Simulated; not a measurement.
# PtPb3: one candidate structure, part 4 of 4

Where does PtPb3 go from the start given, K3N type (P6_3/mcm, No. 193)?

DFT PBE, scalar-relativistic, plane waves, PAW. Earlier steps stand in the parts before.

## Step 5: Changing settings: occupations.method fermi_dirac, occupations.width 0.001, mixing.algorithm msr1, mixing.beta 0.7

Input file input.yaml:

```yaml
crystal:
  lattice:
    - [6.5848719411, 0.0, 0.0]
    - [-3.2924359706, 5.7026663817, 0.0]
    - [0.0, 0.0, 5.9575715912]
  atoms:
    - { symbol: Pt, position: [0.0, 0.0, 0.0] }
    - { symbol: Pt, position: [0.0, 0.0, 0.5] }
    - { symbol: Pb, position: [0.3690765662, 0.0, 0.25] }
    - { symbol: Pb, position: [0.3690765662, 0.3690765662, 0.75] }
    - { symbol: Pb, position: [0.0, 0.3690765662, 0.25] }
    - { symbol: Pb, position: [0.6309234338, 0.0, 0.75] }
    - { symbol: Pb, position: [0.6309234338, 0.6309234338, 0.25] }
    - { symbol: Pb, position: [0.0, 0.6309234338, 0.75] }
basis:
  ecutwfc: 420
kpoints:
  mp_grid: { grid: [6, 6, 6] }
hamiltonian:
  xc: pbe
scf:
  occupations: { method: fermi_dirac, width: 0.001 }
  mixing: { algorithm: msr1, beta: 0.7 }
output:
  forces: true
  eigenvalues: true
  stress: true
```

On the command line:

```sh
dft run input.yaml --threads 1 --pin off --max-ram 2560MiB --backend cpu --events-out ev --progress --plain --runs-dir out
```

Output (excerpt; [...] marks lines left out):

```text
Warning: RAYON_NUM_THREADS=1 ignored (pool sized by the plan → 1); use --threads N
[...]
Pseudopotentials: kind: paw
Pseudopotential: Pt, paw, valence charge 18, recommended cutoff 420 eV (normal), Pt.paw
Pseudopotential: Pb, paw, valence charge 14, recommended cutoff 420 eV (normal), Pb.paw
Functional definition: PBE
[...]
Crystal: 8 atoms, lattice volume = 223.715 Å³
[...]
  atom   5  Pb     0.00459879    -0.00796534     0.00000000
  atom   6  Pb     0.00919758     0.00000000     0.00000000
  atom   7  Pb     0.00459879     0.00796534     0.00000000
  atom   8  Pb    -0.00459879     0.00796534     0.00000000
[...]
--- Stress (GPa, compression-positive) ---
       -0.046605      -0.000000       0.000000
       -0.000000      -0.046605       0.000000
        0.000000       0.000000       0.140258
  P = ⅓ Tr σ = 0.0157 GPa (0.157 kbar)
--- Band table (eV; the first three rows and the last of 28) ---
[...]
```

Wall time 26 s (1 thread of Arm Neoverse V1, shared host); peak memory 0.63 GiB.

| run | ending | energy change | pressure (GPa) | gap (eV) | force (eV/Å) | cycles | time |
| --- | --- | --- | --- | --- | --- | --- | --- |
| step 4 | converged | 0 | 0.0 | 0.00 | 0.00 | - | 3.4 min |
| variant | converged | -0.1 meV/atom (σ→0) | 0.0 | 0.00 | 0.01 | 7 | 26 s |

Changing the smearing and mixing hardly moves the energy: -0.1 meV/atom.

## Step 6: Results

What follows sums up all 4 parts.

Formation energies count from the elements, computed with the same settings in runs not shown here.

Rows marked E are candidates relaxed earlier by the same steps.

| candidate | start | space group at the end | atoms | volume (Å³/atom) | energy above the lowest (meV/atom) | gap on the mesh (eV) | formation energy (eV/atom) |
| --- | --- | --- | --- | --- | --- | --- | --- |
| A | K3N type (P6_3/mcm, No. 193) | P6_3/mcm | 8 | 27.96 | 0.0 | 0.00 | -0.093 |
| E1 | BiF3 (D0_3) type (Fm-3m, No. 225) | Fm-3m | 4 | 26.01 | 227.5 | 0.00 | +0.135 |

In words: A (P6_3/mcm) is lowest, 228 meV/atom under E1. Other structures, not tried here, may lie lower. With -0.09 eV/atom the lowest lies under the elements, which doesn't yet make it stable against other compounds of them. Spin-orbit coupling is left out for Pb, Pt.
